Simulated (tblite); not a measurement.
**B2N2H6 (SMILES BNBN): IPEA1-xTB**

What is the energy change on altering one bond length of B2N2H6 at IPEA1-xTB? 

The results are computed with tblite 0.8.0.

21 further runs of the same task are left out: 21 set aside as unsound or not needed.

## 1. The structure to begin with

B2N2H6 has 10 atoms, charge 0, and is taken as a singlet. SMILES: `BNBN`. The coordinates come from a GFN2-xTB relaxation. This is one conformer, not always the lowest.

Bond lengths: B1–N2 1.395 Å, N2–B3 1.435 Å, B3–N4 1.392 Å, B1–H5 1.170 Å, B1–H6 1.175 Å, N2–H7 1.012 Å, B3–H8 1.168 Å, N4–H9 1.007 Å, N4–H10 1.004 Å. Some angles: B1–N2–B3 128.9°, N2–B3–N4 119.4°, B1–N2–H7 116.7°, B3–N2–H7 114.4°, N2–B1–H5 119.2°, N2–B1–H6 119.5°, N2–B3–H8 120.6°, N4–B3–H8 120.0°, B3–N4–H9 123.7°, B3–N4–H10 123.5°.

## 2. Energy and forces at IPEA1-xTB

The input, xtb_job.py:

```python
import json
import numpy as np
from ase import Atoms
from ase.units import Bohr
from tblite.ase import TBLite
from ase.units import kcal, mol as mol_
from ase.units import Debye

atoms = Atoms(["B", "N", "B", "N", "H", "H", "H", "H", "H", "H"], positions=Bohr * np.array([
    [1.653359, 0.457125, -3.159471],
    [0.871939, 0.618262, -0.647477],
    [-1.041428, -0.812450, 0.634929],
    [-1.535459, -0.327886, 3.173455],
    [0.684345, -1.013328, -4.497567],
    [3.265314, 1.796770, -3.890379],
    [1.755253, 1.916201, 0.444823],
    [-2.181368, -2.373572, -0.432124],
    [-0.621436, 0.992276, 4.193170],
    [-2.850538, -1.253399, 4.180622],
]))
start = atoms.get_positions()

atoms.calc = TBLite(method="IPEA1-xTB", charge=0, accuracy=0.1, spin_polarization=1.0)
print(f"E: {atoms.get_potential_energy() / (kcal / mol_):.6f} kcal/mol")
print(f"Dipole: {np.linalg.norm(atoms.get_dipole_moment()) / Debye:.4f} D")
for a, q in zip(atoms, atoms.get_charges()):
    print(f"{a.symbol}{a.index + 1} {q:+.4f}")
print("Forces (eV/angstrom):")
for a, F in zip(atoms, atoms.get_forces()):
    print(f"{a.symbol:<2} {F[0]:11.6f} {F[1]:11.6f} {F[2]:11.6f}")
json.dump(dict(energy=atoms.get_potential_energy(), forces=atoms.get_forces().tolist(), dipole=atoms.get_dipole_moment().tolist(), charges=atoms.get_charges().tolist(),
               symbols=atoms.get_chemical_symbols(), start=start.tolist(), final=atoms.positions.tolist()), open("results.json", "w"))
```

Started as:

```bash
python xtb_job.py
```

Standard output:

```text
------------------------------------------------------------
  cycle        total energy    energy error   density error
------------------------------------------------------------
      1     -14.00070572788  -1.4256623E+01   4.2632065E-01
      2     -14.23858219218  -2.3787646E-01   2.5488660E-01
      3     -14.26996517586  -3.1382984E-02   1.4258863E-01
      4     -14.31197475391  -4.2009578E-02   1.1434274E-02
      5     -14.31267681038  -7.0205647E-04   3.3261012E-03
      6     -14.31271554195  -3.8731570E-05   1.7339829E-03
      7     -14.31272601316  -1.0471211E-05   4.8597385E-04
      8     -14.31272715233  -1.1391690E-06   4.6264740E-04
      9     -14.31272810242  -9.5009065E-07   1.3562408E-04
     10     -14.31272819736  -9.4933167E-08   5.9425697E-06
     11     -14.31272819746  -1.0418688E-10   7.5428164E-07
------------------------------------------------------------

 total:                                   0.007 sec
E: -8981.372541 kcal/mol
Dipole: 4.8620 D
B1 -0.0354
N2 -0.2170
B3 +0.0086
N4 -0.2851
H5 -0.0250
H6 -0.0231
H7 +0.2027
H8 -0.0095
H9 +0.1949
H10 +0.1888
Forces (eV/angstrom):
B     0.270799    0.042576   -0.610691
N     0.566735    0.480045   -0.226221
B    -0.925062   -0.616653    0.819354
N     0.250410    0.048790   -0.539754
H    -0.215465   -0.346361   -0.337495
H     0.332611    0.300749   -0.086311
H     0.246652    0.382989    0.359172
H    -0.279494   -0.402174   -0.320390
H     0.119708    0.285838    0.430478
H    -0.366894   -0.175799    0.511858
```

Run time: 0.2 s. Hardware: 1 thread of Intel Xeon at 2.70GHz, shared host.

## 3. The distorted shape, same level

The input, job.py:

```python
import json
import numpy as np
from tblite.interface import Calculator

symbols = ["B", "N", "B", "N", "H", "H", "H", "H", "H", "H"]
numbers = np.array([5, 7, 5, 7, 1, 1, 1, 1, 1, 1])
positions = np.array([  # bohr
    [3.184056, 1.601696, -4.185398],
    [2.402636, 1.762833, -1.673404],
    [-1.041428, -0.812450, 0.634929],
    [-1.535459, -0.327886, 3.173455],
    [2.215042, 0.131243, -5.523494],
    [4.796012, 2.941342, -4.916306],
    [3.285950, 3.060772, -0.581104],
    [-2.181368, -2.373572, -0.432124],
    [-0.621436, 0.992276, 4.193170],
    [-2.850538, -1.253399, 4.180622],
])

tb = Calculator("IPEA1-xTB", numbers, positions, charge=0, uhf=0)
tb.set("accuracy", 0.1)
tb.add("spin-polarization", 1.0)
wfn = tb.singlepoint()

print(f"E(total): {wfn.get('energy') * 2625.4996:.8f} kJ/mol")
eps = np.atleast_2d(wfn.get("orbital-energies")) * 27.211386
occ = np.atleast_2d(wfn.get("orbital-occupations"))
filled = occ.sum(axis=0) if eps.shape[0] == 1 else occ[0]
homo = np.nonzero(filled > 0.5)[0].max()
print(f"HOMO {eps[0, homo]:.4f} eV")
if homo + 1 < eps.shape[1]:
    print(f"LUMO {eps[0, homo + 1]:.4f} eV, gap {eps[0, homo + 1] - eps[0, homo]:.4f} eV")
mu = wfn.get("dipole") * 2.541746
print(f"dipole: {np.linalg.norm(mu):.4f} D, components " + " ".join(f"{c:.4f}" for c in mu))
q = wfn.get("charges")
g = wfn.get("gradient")
print("atom     charge      dE/dx        dE/dy        dE/dz   (Eh/bohr)")
for i, s in enumerate(symbols):
    print(f"{s:<2}{i + 1:<3} {q[i]:9.4f} {g[i, 0]:12.7f} {g[i, 1]:12.7f} {g[i, 2]:12.7f}")
print(f"gradient norm {np.linalg.norm(g):.6f} Eh/bohr")
out = {k: np.asarray(wfn.get(k)).tolist() for k in ("energy", "gradient", "charges", "dipole", "orbital-energies", "orbital-occupations")}
out.update(symbols=symbols, positions=(positions * 0.529177210903).tolist())
json.dump(out, open("results.json", "w"))
```

Started as:

```bash
python job.py
```

Standard output:

```text
------------------------------------------------------------
  cycle        total energy    energy error   density error
------------------------------------------------------------
      1     -13.52181915899  -1.3747749E+01   4.3666159E-01
      2     -13.42134767955   1.0047148E-01   3.6971826E-01
      3     -13.91484213974  -4.9349446E-01   2.0836460E-01
      4     -14.08705936144  -1.7221722E-01   3.7730315E-02
      5     -14.10257208206  -1.5512721E-02   1.1469980E-02
      6     -14.10309797426  -5.2589220E-04   7.2697939E-03
      7     -14.10340231203  -3.0433777E-04   3.0440072E-03
      8     -14.10344246986  -4.0157834E-05   6.5690250E-04
      9     -14.10344130510   1.1647623E-06   5.9667700E-04
     10     -14.10344362366  -2.3185573E-06   3.7269451E-05
     11     -14.10344363603  -1.2369606E-08   5.2627653E-06
     12     -14.10344363605  -2.2208013E-11   2.8223021E-06
     13     -14.10344363611  -6.1236349E-11   8.4052112E-07
------------------------------------------------------------

 total:                                   0.013 sec
E(total): -37028.58562523 kJ/mol
HOMO -12.0613 eV
LUMO -9.4347 eV, gap 2.6266 eV
dipole: 8.4171 D, components -3.4897 -0.5688 7.6385
atom     charge      dE/dx        dE/dy        dE/dz   (Eh/bohr)
B 1     -0.1022    0.0280266    0.0136071   -0.0382508
N 2     -0.2977    0.0263087    0.0280234    0.0049939
B 3      0.0744   -0.0219600   -0.0297296   -0.0198215
N 4     -0.2452   -0.0346172   -0.0096584    0.0655595
H 5     -0.0546    0.0024637    0.0059282    0.0090353
H 6     -0.0296   -0.0088116   -0.0082196    0.0015451
H 7      0.1646    0.0078613    0.0013116   -0.0176345
H 8      0.0377   -0.0082610   -0.0025733    0.0148044
H 9      0.2140   -0.0023944   -0.0064840   -0.0107218
H 10     0.2386    0.0113840    0.0077947   -0.0095096
gradient norm 0.112549 Eh/bohr
```

Wall time 0.25 s (1 thread of Intel Xeon at 2.70GHz, shared host).

## 4. Results

Level: IPEA1-xTB.

| quantity | value |
| --- | --- |
| first shape: total energy | -14.31273 Eh |
| first shape: dipole moment | 4.86 D |
| first shape: largest force on an atom | 1.381 eV/Å |
| distorted shape: total energy | -14.10344 Eh |
| distorted shape: dipole moment | 8.42 D |
| distorted shape: HOMO energy | -12.06 eV |
| distorted shape: LUMO energy | -9.43 eV |
| distorted shape: HOMO–LUMO gap | 2.63 eV |
| distorted shape: largest force on an atom | 3.845 eV/Å |
| energy change with the N2–B3 bond stretched from 1.435 to 2.583 Å | 5.695 eV |

In words: With the N2–B3 bond stretched from 1.435 to 2.583 Å the energy rises by 5.69 eV (131 kcal/mol). The first shape isn't relaxed at this level, so the change isn't measured from a minimum. The largest force (first shape) is 1.38 eV/Å: the shape isn't a stationary point for this species at this level.
